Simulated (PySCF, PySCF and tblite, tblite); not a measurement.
# 2-fluoroanisole (C₇H₇FO): a path driven as rotation about a bond, and NMR exchange

How fast is rotation about a bond in 2-fluoroanisole (C₇H₇FO) (`COc1ccccc1F`), and when do the exchanging lines merge?

Programs: PySCF 2.14.0 with density-fitted response routines of our own, and tblite 0.8.0. All values are computed, except where a source is named. Atoms count from 0 throughout.

## (1) The starting structure

16 atoms, charge 0, multiplicity 1; geometry from: force field or distance geometry start.

Bonds of the start (Å): C0–H10 1.09, C0–H11 1.08, C0–H9 1.10, C0–O1 1.44, C2–C3 1.39, C2–C7 1.41, C3–C4 1.40, C3–H12 1.09, C4–C5 1.40, C4–H13 1.08, C5–C6 1.40, C5–H14 1.08, C6–C7 1.40, C6–H15 1.08, C7–F8 1.34, O1–C2 1.36.

## (2) GFN2-xTB relaxation, start minimum

The job: settings as JSON, then the geometry in Å.

```
{"job": {"xc": "GFN2-xTB", "basis": "xTB", "kind": "relax"}, "charge": 0, "multiplicity": 1}
C      2.641500    -0.019100     0.589600
O      1.667000     0.850100    -0.013400
C      0.394800     0.381900    -0.083000
C     -0.065000    -0.851100     0.354600
C     -1.412400    -1.216700     0.228700
C     -2.322200    -0.334400    -0.371800
C     -1.876500     0.911000    -0.823600
C     -0.530100     1.261900    -0.671900
F     -0.133900     2.457000    -1.118000
H      2.378000    -0.227600     1.639900
H      2.739100    -0.943600     0.014000
H      3.594300     0.495900     0.579000
H      0.599600    -1.573700     0.838300
H     -1.749100    -2.186300     0.571200
H     -3.365000    -0.605900    -0.475300
H     -2.567700     1.609700    -1.269800
```

The run is started by

```bash
> OMP_NUM_THREADS=1 python ens_run.py task.json out
```

One launch serves the whole session.

Standard output:

```text
step      E/eV     max force
  0    -743.83084    1.442
  1    -743.88054    0.498
  2    -743.89288    0.247
  3    -743.90055    0.200
  4    -743.90349    0.166
  5    -743.90527    0.131
  6    -743.90649    0.096
  7    -743.90752    0.088
  8    -743.90806    0.045
  9    -743.90827    0.041
 10    -743.90837    0.030
 11    -743.90842    0.020
 12    -743.90846    0.013
 13    -743.90849    0.010
 14    -743.90850    0.010
 15    -743.90852    0.009
 16    -743.90853    0.010
 17    -743.90855    0.012
 18    -743.90858    0.014
 19    -743.90860    0.014
 20    -743.90862    0.010
 21    -743.90863    0.008
 22    -743.90863    0.006
 23    -743.90864    0.006
 24    -743.90865    0.005
 25    -743.90865    0.004
 26    -743.90865    0.003
 27    -743.90866    0.003
 28    -743.90866    0.002
```

Gain 0.078 eV; displacement 0.02 Å root mean square.

## (3) Relaxed scan, rotation

The job: settings as JSON, then the geometry in Å.

```
{"job": {"xc": "GFN2-xTB", "basis": "xTB", "coordinate": [["t", [3, 2, 1, 0], 0.5], ["t", [7, 2, 1, 0], 0.5]], "kind": "drive"}, "charge": 0, "multiplicity": 1}
C      2.628982    -0.017843     0.589958
O      1.664910     0.821852     0.004853
C      0.386150     0.376823    -0.081680
C     -0.076898    -0.857413     0.360405
C     -1.412093    -1.202068     0.217952
C     -2.311045    -0.330844    -0.365442
C     -1.871755     0.905024    -0.814371
C     -0.544498     1.243010    -0.669828
F     -0.123226     2.447933    -1.108492
H      2.385085    -0.243721     1.633014
H      2.740618    -0.952223     0.030575
H      3.563434     0.539119     0.550957
H      0.600762    -1.559583     0.819015
H     -1.744839    -2.166482     0.570666
H     -3.348368    -0.605047    -0.473650
H     -2.544815     1.610405    -1.275344
```

Standard output:

```text
point  coordinate     E/eV
  0    104.700     -743.89413
  1    119.500     -743.85350
  2    134.400     -743.79426
  3    149.500     -743.74098
  4    164.800     -743.72623
  5    180.000     -743.72223
  6    195.200     -743.74254
  7    210.200     -743.77736
  8    225.300     -743.82290
  9    240.300     -743.86562
 10    255.100     -743.89389
 11    269.900     -743.90342
```

The highest point is number 5, 4.0 kcal/mol above the first.

## (4) Nudged elastic band, leg 1

The job, as its differences from that of step 3:

```diff
@@ -1,2 +1,2 @@
-{"job": {"xc": "GFN2-xTB", "basis": "xTB", "coordinate": [["t", [3, 2, 1, 0], 0.5], ["t", [7, 2, 1, 0], 0.5]], "kind": "drive"}, "charge": 0, "multiplicity": 1}
+{"job": {"xc": "GFN2-xTB", "basis": "xTB", "kind": "neb"}, "charge": 0, "multiplicity": 1}
 C      2.628982    -0.017843     0.589958
```

Standard output:

```text
image   E - E0 / eV
  0       0.0000
  1       0.0818
  2       0.1828
  3       0.1856
  4       0.1278
  5       0.0595
  6       0.0050
```

The highest point is number 3, 4.3 kcal/mol above the first.

## (5) Saddle search, leg 1

The job: settings as JSON, then the geometry in Å.

```
{"job": {"xc": "GFN2-xTB", "basis": "xTB", "kind": "saddle"}, "charge": 0, "multiplicity": 1}
C      2.626086     0.169690     0.232638
O      1.514072     0.694142     0.928779
C      0.291776     0.301579     0.430617
C     -0.354156    -0.825729     0.923716
C     -1.611436    -1.175477     0.463540
C     -2.244415    -0.404857    -0.496398
C     -1.616875     0.717862    -1.006687
C     -0.357711     1.053874    -0.547489
F      0.253269     2.140817    -1.061513
H      2.678174    -0.919629     0.339848
H      2.590795     0.423724    -0.831845
H      3.505931     0.623989     0.684072
H      0.140304    -1.413780     1.681791
H     -2.100155    -2.052333     0.859650
H     -3.228321    -0.673663    -0.848837
H     -2.087339     1.339790    -1.751882
```

Standard output:

```text
step      E/eV     max force
  0    -743.72307   0.0258
  1    -743.72230   0.0960
  2    -743.72308   0.0280
  3    -743.72296   0.0235
  4    -743.72263   0.0464
  5    -743.72268   0.0124
  6    -743.72268   0.0000
lowest wavenumbers (cm-1): -78.0 125.5 158.3 213.0 262.0 320.5
```

Point group C1; 1 imaginary mode, 78i cm⁻¹, carried by C0, O1, H10, H9. Steps downhill from it reached both ends.

## (6) Shieldings, start: PBE0/pcSseg-1

The job: settings as JSON, then the geometry in Å.

```
{"job": {"kind": "nmr", "xc": "PBE0", "basis": "pcSseg-1", "pop": false}, "charge": 0, "multiplicity": 1}
C      2.628982    -0.017843     0.589958
O      1.664910     0.821852     0.004853
C      0.386150     0.376823    -0.081680
C     -0.076898    -0.857413     0.360405
C     -1.412093    -1.202068     0.217952
C     -2.311045    -0.330844    -0.365442
C     -1.871755     0.905024    -0.814371
C     -0.544498     1.243010    -0.669828
F     -0.123226     2.447933    -1.108492
H      2.385085    -0.243721     1.633014
H      2.740618    -0.952223     0.030575
H      3.563434     0.539119     0.550957
H      0.600762    -1.559583     0.819015
H     -1.744839    -2.166482     0.570666
H     -3.348368    -0.605047    -0.473650
H     -2.544815     1.610405    -1.275344
```

Standard output:

```text
coarse grid: 14120 points
cycle   1  E = -445.3062419823  dE =  1.630e+00  |g| = 6.508e-01  |ddm| = 3.889e+00
cycle   2  E = -445.2334938016  dE =  7.275e-02  |g| = 9.187e-01  |ddm| = 1.399e+00
cycle   3  E = -445.3848700385  dE = -1.514e-01  |g| = 1.072e-01  |ddm| = 8.209e-01
cycle   4  E = -445.3873279554  dE = -2.458e-03  |g| = 3.555e-02  |ddm| = 1.255e-01
cycle   5  E = -445.3876238085  dE = -2.959e-04  |g| = 1.000e-02  |ddm| = 4.186e-02
cycle   6  E = -445.3876414914  dE = -1.768e-05  |g| = 5.023e-03  |ddm| = 1.313e-02
cycle   7  E = -445.3876476861  dE = -6.195e-06  |g| = 9.243e-04  |ddm| = 5.394e-03
final grid: 138872 points
cycle   8  E = -445.4575310252  dE = -3.644e-05  |g| = 1.235e-02  |ddm| = 4.723e-02
cycle   9  E = -445.4574911014  dE =  3.992e-05  |g| = 1.929e-02  |ddm| = 2.404e-02
cycle  10  E = -445.4575604648  dE = -6.936e-05  |g| = 1.868e-03  |ddm| = 1.647e-02
cycle  11  E = -445.4575613013  dE = -8.365e-07  |g| = 3.505e-04  |ddm| = 2.282e-03
cycle  12  E = -445.4575613231  dE = -2.182e-08  |g| = 1.991e-04  |ddm| = 5.192e-04
cycle  13  E = -445.4575613329  dE = -9.800e-09  |g| = 2.849e-05  |ddm| = 1.828e-04
cycle  14  E = -445.4575613331  dE = -1.691e-10  |g| = 9.783e-06  |ddm| = 3.220e-05
converged SCF energy = -445.4575613331

GIAO shielding tensors (ppm)
atom      isotropic    diamagn.    paramagn.     s11        s22        s33       span
  0 C      131.280     245.244    -113.964    102.334    112.657    178.850     76.516
  1 O      246.040     394.354    -148.315    149.958    267.815    320.346    170.387
  2 C       31.585     256.268    -224.684    -28.126      7.355    115.526    143.652
  3 C       71.917     258.799    -186.882    -17.322     53.923    179.150    196.471
  4 C       58.129     253.281    -195.152    -49.970     47.154    177.202    227.172
  5 C       61.594     255.128    -193.534    -42.135     50.347    176.569    218.705
  6 C       64.211     257.471    -193.259    -23.488     50.572    165.550    189.038
  7 C       24.301     247.982    -223.681    -41.748     27.843     86.808    128.556
  8 F      311.104     474.454    -163.351    235.692    292.233    405.386    169.693
  9 H       27.989      29.435      -1.447     24.529     25.423     34.015      9.486
 10 H       27.987      29.434      -1.447     24.523     25.425     34.013      9.490
 11 H       27.304      27.479      -0.176     22.688     25.982     33.243     10.555
 12 H       24.852      33.555      -8.704     20.617     24.434     29.504      8.887
 13 H       24.425      30.756      -6.331     20.850     25.296     27.129      6.280
 14 H       24.582      29.917      -5.336     21.100     25.870     26.775      5.675
 15 H       24.317      29.664      -5.347     20.803     24.720     27.428      6.625
```

Run time: 20 s. Hardware: 1 thread of Arm Neoverse V2, shared host; peak memory 0.85 GiB.

Key values: HOMO -6.58 eV, LUMO -0.22 eV; dipole 2.62 D.

## (7) Shieldings, saddle of leg 1: PBE0/pcSseg-1

The job: settings as JSON, then the geometry in Å.

```
{"job": {"kind": "nmr", "xc": "PBE0", "basis": "pcSseg-1", "pop": false}, "charge": 0, "multiplicity": 1}
C      2.622035     0.136060     0.251889
O      1.517337     0.754910     0.878444
C      0.291513     0.343126     0.405730
C     -0.324077    -0.799709     0.902269
C     -1.579600    -1.173956     0.457678
C     -2.239353    -0.414064    -0.493035
C     -1.643780     0.725522    -1.004188
C     -0.388082     1.089650    -0.555674
F      0.192166     2.193952    -1.066684
H      2.584671    -0.953662     0.360357
H      2.665972     0.388216    -0.813325
H      3.506793     0.523675     0.752581
H      0.193140    -1.381331     1.650389
H     -2.044802    -2.061849     0.857791
H     -3.219089    -0.706019    -0.838151
H     -2.134843     1.335479    -1.746070
```

Standard output:

```text
coarse grid: 14120 points
cycle   1  E = -445.3010907054  dE =  1.599e+00  |g| = 6.624e-01  |ddm| = 3.900e+00
cycle   2  E = -445.2227411741  dE =  7.835e-02  |g| = 9.420e-01  |ddm| = 1.412e+00
cycle   3  E = -445.3815626692  dE = -1.588e-01  |g| = 1.039e-01  |ddm| = 8.837e-01
cycle   4  E = -445.3838603208  dE = -2.298e-03  |g| = 4.016e-02  |ddm| = 1.354e-01
cycle   5  E = -445.3842367726  dE = -3.765e-04  |g| = 1.436e-02  |ddm| = 5.081e-02
cycle   6  E = -445.3842826800  dE = -4.591e-05  |g| = 4.254e-03  |ddm| = 1.689e-02
cycle   7  E = -445.3842870317  dE = -4.352e-06  |g| = 7.839e-04  |ddm| = 4.195e-03
final grid: 138872 points
cycle   8  E = -445.4539495223  dE = -2.983e-05  |g| = 1.163e-02  |ddm| = 4.000e-02
cycle   9  E = -445.4539222091  dE =  2.731e-05  |g| = 1.713e-02  |ddm| = 2.186e-02
cycle  10  E = -445.4539758865  dE = -5.368e-05  |g| = 1.464e-03  |ddm| = 1.388e-02
cycle  11  E = -445.4539763498  dE = -4.633e-07  |g| = 2.202e-04  |ddm| = 1.713e-03
cycle  12  E = -445.4539763568  dE = -6.926e-09  |g| = 1.412e-04  |ddm| = 3.352e-04
cycle  13  E = -445.4539763620  dE = -5.202e-09  |g| = 3.005e-05  |ddm| = 1.524e-04
cycle  14  E = -445.4539763622  dE = -2.103e-10  |g| = 8.130e-06  |ddm| = 3.317e-05
converged SCF energy = -445.4539763622

GIAO shielding tensors (ppm)
atom      isotropic    diamagn.    paramagn.     s11        s22        s33       span
  0 C      121.428     244.353    -122.925     88.128     94.984    181.172     93.044
  1 O      277.933     398.193    -120.260    222.961    263.069    347.768    124.807
  2 C       29.750     256.705    -226.955    -33.803      8.854    114.200    148.003
  3 C       55.237     253.707    -198.470    -39.499     40.780    164.430    203.929
  4 C       57.377     254.522    -197.145    -49.088     44.311    176.908    225.996
  5 C       56.248     255.179    -198.931    -48.594     41.133    176.206    224.800
  6 C       63.669     258.042    -194.373    -23.885     49.652    165.238    189.123
  7 C       19.827     248.116    -228.290    -51.076     23.755     86.800    137.876
  8 F      307.305     475.196    -167.891    227.671    292.853    401.392    173.721
  9 H       28.058      29.808      -1.749     23.735     26.689     33.750     10.015
 10 H       27.902      29.647      -1.746     23.287     26.670     33.748     10.461
 11 H       27.407      27.923      -0.516     24.073     24.473     33.675      9.602
 12 H       24.201      32.088      -7.887     20.812     23.384     28.408      7.597
 13 H       24.363      30.415      -6.052     20.950     25.236     26.903      5.953
 14 H       24.348      29.900      -5.552     20.984     25.357     26.703      5.719
 15 H       24.301      30.000      -5.699     20.835     24.583     27.483      6.648
```

Run time: 21 s. Hardware: 1 thread of Arm Neoverse V2, shared host; peak memory 0.89 GiB.

In short: HOMO -7.15 eV, LUMO -0.45 eV; dipole 2.21 D.

## (8) Shieldings, end: PBE0/pcSseg-1

The job: settings as JSON, then the geometry in Å.

```
{"job": {"kind": "nmr", "xc": "PBE0", "basis": "pcSseg-1", "pop": false}, "charge": 0, "multiplicity": 1}
C      2.653974     0.554156     0.184799
O      1.640812    -0.190405     0.827213
C      0.370588    -0.163951     0.353816
C     -0.546895    -0.945211     1.063674
C     -1.873903    -1.016672     0.697829
C     -2.335491    -0.305324    -0.398412
C     -1.451198     0.474126    -1.117235
C     -0.120194     0.542099    -0.744273
F      0.686293     1.332772    -1.502852
H      2.794430     0.236059    -0.851254
H      2.445187     1.626681     0.209736
H      3.561828     0.350224     0.750499
H     -0.171862    -1.492570     1.913757
H     -2.551275    -1.631121     1.270577
H     -3.372020    -0.355894    -0.691301
H     -1.769722     1.042941    -1.976841
```

Standard output:

```text
coarse grid: 14120 points
cycle   1  E = -445.3024231124  dE =  1.616e+00  |g| = 6.618e-01  |ddm| = 3.887e+00
cycle   2  E = -445.2109028711  dE =  9.152e-02  |g| = 9.657e-01  |ddm| = 1.310e+00
cycle   3  E = -445.3826961847  dE = -1.718e-01  |g| = 1.154e-01  |ddm| = 8.360e-01
cycle   4  E = -445.3856424746  dE = -2.946e-03  |g| = 4.039e-02  |ddm| = 1.409e-01
cycle   5  E = -445.3860078819  dE = -3.654e-04  |g| = 1.246e-02  |ddm| = 4.633e-02
cycle   6  E = -445.3860413916  dE = -3.351e-05  |g| = 4.250e-03  |ddm| = 1.471e-02
cycle   7  E = -445.3860460257  dE = -4.634e-06  |g| = 9.283e-04  |ddm| = 4.377e-03
final grid: 138872 points
cycle   8  E = -445.4550560157  dE = -3.414e-05  |g| = 1.178e-02  |ddm| = 4.212e-02
cycle   9  E = -445.4550242293  dE =  3.179e-05  |g| = 1.788e-02  |ddm| = 2.123e-02
cycle  10  E = -445.4550829331  dE = -5.870e-05  |g| = 1.749e-03  |ddm| = 1.342e-02
cycle  11  E = -445.4550836132  dE = -6.801e-07  |g| = 2.923e-04  |ddm| = 1.876e-03
cycle  12  E = -445.4550836265  dE = -1.333e-08  |g| = 1.832e-04  |ddm| = 4.280e-04
cycle  13  E = -445.4550836351  dE = -8.562e-09  |g| = 3.154e-05  |ddm| = 1.894e-04
cycle  14  E = -445.4550836353  dE = -2.252e-10  |g| = 1.099e-05  |ddm| = 3.560e-05
converged SCF energy = -445.4550836353

GIAO shielding tensors (ppm)
atom      isotropic    diamagn.    paramagn.     s11        s22        s33       span
  0 C      126.863     243.593    -116.730     99.859    103.632    177.097     77.239
  1 O      237.443     395.945    -158.502    138.629    283.200    290.500    151.871
  2 C       34.250     255.452    -221.201    -22.768     10.014    115.505    138.272
  3 C       59.658     253.566    -193.908    -29.282     47.319    160.936    190.218
  4 C       56.637     253.588    -196.951    -50.981     44.149    176.742    227.723
  5 C       61.462     254.770    -193.308    -39.625     48.176    175.834    215.459
  6 C       62.404     256.235    -193.831    -27.000     51.060    163.152    190.152
  7 C       27.629     251.136    -223.508    -28.163     29.184     81.865    110.028
  8 F      318.627     477.067    -158.441    265.416    307.486    382.978    117.562
  9 H       27.308      29.175      -1.867     23.130     26.384     32.410      9.279
 10 H       27.306      29.138      -1.833     23.153     26.333     32.431      9.278
 11 H       27.688      27.539       0.149     23.356     26.172     33.537     10.182
 12 H       24.468      31.591      -7.123     20.716     24.230     28.458      7.742
 13 H       24.424      29.994      -5.570     21.102     25.353     26.817      5.716
 14 H       24.650      29.853      -5.203     21.283     25.878     26.788      5.505
 15 H       24.338      30.589      -6.251     20.952     24.436     27.625      6.673
```

It took 21 s on 1 thread of Arm Neoverse V2, shared host; peak memory 0.89 GiB.

This run: HOMO -6.57 eV, LUMO -0.30 eV; dipole 0.02 D.

## (9) Kinetics and line shapes

The job: settings as JSON, then the geometry in Å.

```
{"job": {"smiles": "COc1ccccc1F", "charge": 0, "mult": 1, "motion": "rotation", "what": "aryl ether", "atoms": [2, 1], "drives": [{"terms": [["t", [3, 2, 1, 0], 0.5], ["t", [7, 2, 1, 0], 0.5]], "by": 180, "n": 12}], "study": "path", "level": {"kind": "nmr", "xc": "PBE0", "basis": "pcSseg-1"}, "fields": [80, 90, 700], "first": 1, "seed": 139, "kind": "path"}, "charge": 0, "multiplicity": 1}
C      2.628982    -0.017843     0.589958
O      1.664910     0.821852     0.004853
C      0.386150     0.376823    -0.081680
C     -0.076898    -0.857413     0.360405
C     -1.412093    -1.202068     0.217952
C     -2.311045    -0.330844    -0.365442
C     -1.871755     0.905024    -0.814371
C     -0.544498     1.243010    -0.669828
F     -0.123226     2.447933    -1.108492
H      2.385085    -0.243721     1.633014
H      2.740618    -0.952223     0.030575
H      3.563434     0.539119     0.550957
H      0.600762    -1.559583     0.819015
H     -1.744839    -2.166482     0.570666
H     -3.348368    -0.605047    -0.473650
H     -2.544815     1.610405    -1.275344
```

Standard output:

```text
stationary points (kcal/mol above the start)
  n  kind          group   xTB      DFT    lowest mode
  0  minimum      Cs       0.00     0.00      94.4
  1  saddle       C1       4.29     2.21     -78.0
  2  minimum      Cs       0.12     1.56      66.8

GFN2-xTB energies: T/K, barrier G, reaction G (kcal/mol), k forward, k back (1/s)
 150.00     3.90     0.14   1.31e+07    2.1e+07
 200.00     3.95     0.16   3.99e+08   6.01e+08
 250.00     4.03     0.19   3.15e+09   4.61e+09
 298.15     4.11     0.22   1.21e+10   1.74e+10
 350.00     4.21     0.25   3.41e+10   4.87e+10
 400.00     4.32     0.28   7.23e+10   1.03e+11
 500.00     4.57     0.34   2.09e+11   2.95e+11

PBE0/pcSseg-1 + D3(BJ) energies: T/K, barrier G, reaction G (kcal/mol), k forward, k back (1/s)
 150.00     1.82     1.58    1.4e+10   2.82e+12
 200.00     1.88     1.60   7.43e+10   4.21e+12
 250.00     1.95     1.63   2.06e+11    5.5e+12
 298.15     2.03     1.66   4.02e+11   6.61e+12
 350.00     2.14     1.69   6.76e+11   7.68e+12
 400.00     2.25     1.72   9.87e+11    8.6e+12
 500.00     2.50     1.79   1.69e+12   1.02e+13
```

Barriers by level (kcal/mol; entropies in cal/(mol K)). Zero-point and thermal terms come from xTB in every row. ΔG‡ leaves symmetry out; the rate counts equivalent paths (a factor of 2); effective ΔG‡, where given, is the barrier that would give that rate by Eyring's equation alone:

```tsv
level	ΔE‡	with zero-point	ΔH‡	ΔS‡	ΔG‡ (298 K)	ΔE of reaction	k at 298 K (1/s)	effective ΔG‡
GFN2-xTB	4.29	3.81	3.47	-2.2	4.11	0.11	1.2e+10	3.70
PBE0/pcSseg-1 + D3(BJ)	2.21	1.74	1.39	-2.2	2.03	1.56	4e+11	1.62
```

Sites that the driver pairs across this motion, and where their lines would merge (no couplings; faster rotations or exchange between molecules can average them sooner):

```tsv
nucleus	sites: shielding (ppm)	proton frequency (MHz)	spread (Hz)	coalescence (K)	lines at 298 K
19F	F8: 311.1; F8 (end): 318.6	700	4957	not given	–
13C	C3: 71.9; C3 (end): 59.7	700	2158	not given	–
17O	O1: 246.0; O1 (end): 237.4	700	816	not given	–
13C	C0: 131.3; C0 (end): 126.9	700	778	not given	–
13C	C7: 24.3; C7 (end): 27.6	700	586	not given	–
13C	C2: 31.6; C2 (end): 34.2	700	469	not given	–
13C	C6: 64.2; C6 (end): 62.4	700	318	not given	–
1H	H12: 24.85; H12 (end): 24.47	700	268	not given	–
```

A dash: the driver gave no coalescence for this row (it judged the minor form too scarce).

Rows that set an atom against itself at the end compare its shielding in the two forms.

Lines of quadrupolar nuclei are broad, so their coalescence could hardly be seen.

## (10) Outcome

| quantity | value |
| --- | --- |
| barrier (PBE0/pcSseg-1 + D3(BJ)) | ΔE‡ 2.2, ΔG‡(298 K) 2.0 kcal/mol |
| barrier (GFN2-xTB) | ΔE‡ 4.3 kcal/mol |
| rate at 298 K | 4e+11 s⁻¹ |
| end of the path | 1.6 kcal/mol from the start |

In words: The barrier is 2.2 kcal/mol at the DFT level (xTB: 4.3); with thermal terms and the count of paths the DFT value gives a rate of 4e+11 s⁻¹ at 298 K. An error of 1.4 kcal/mol changes that rate tenfold.
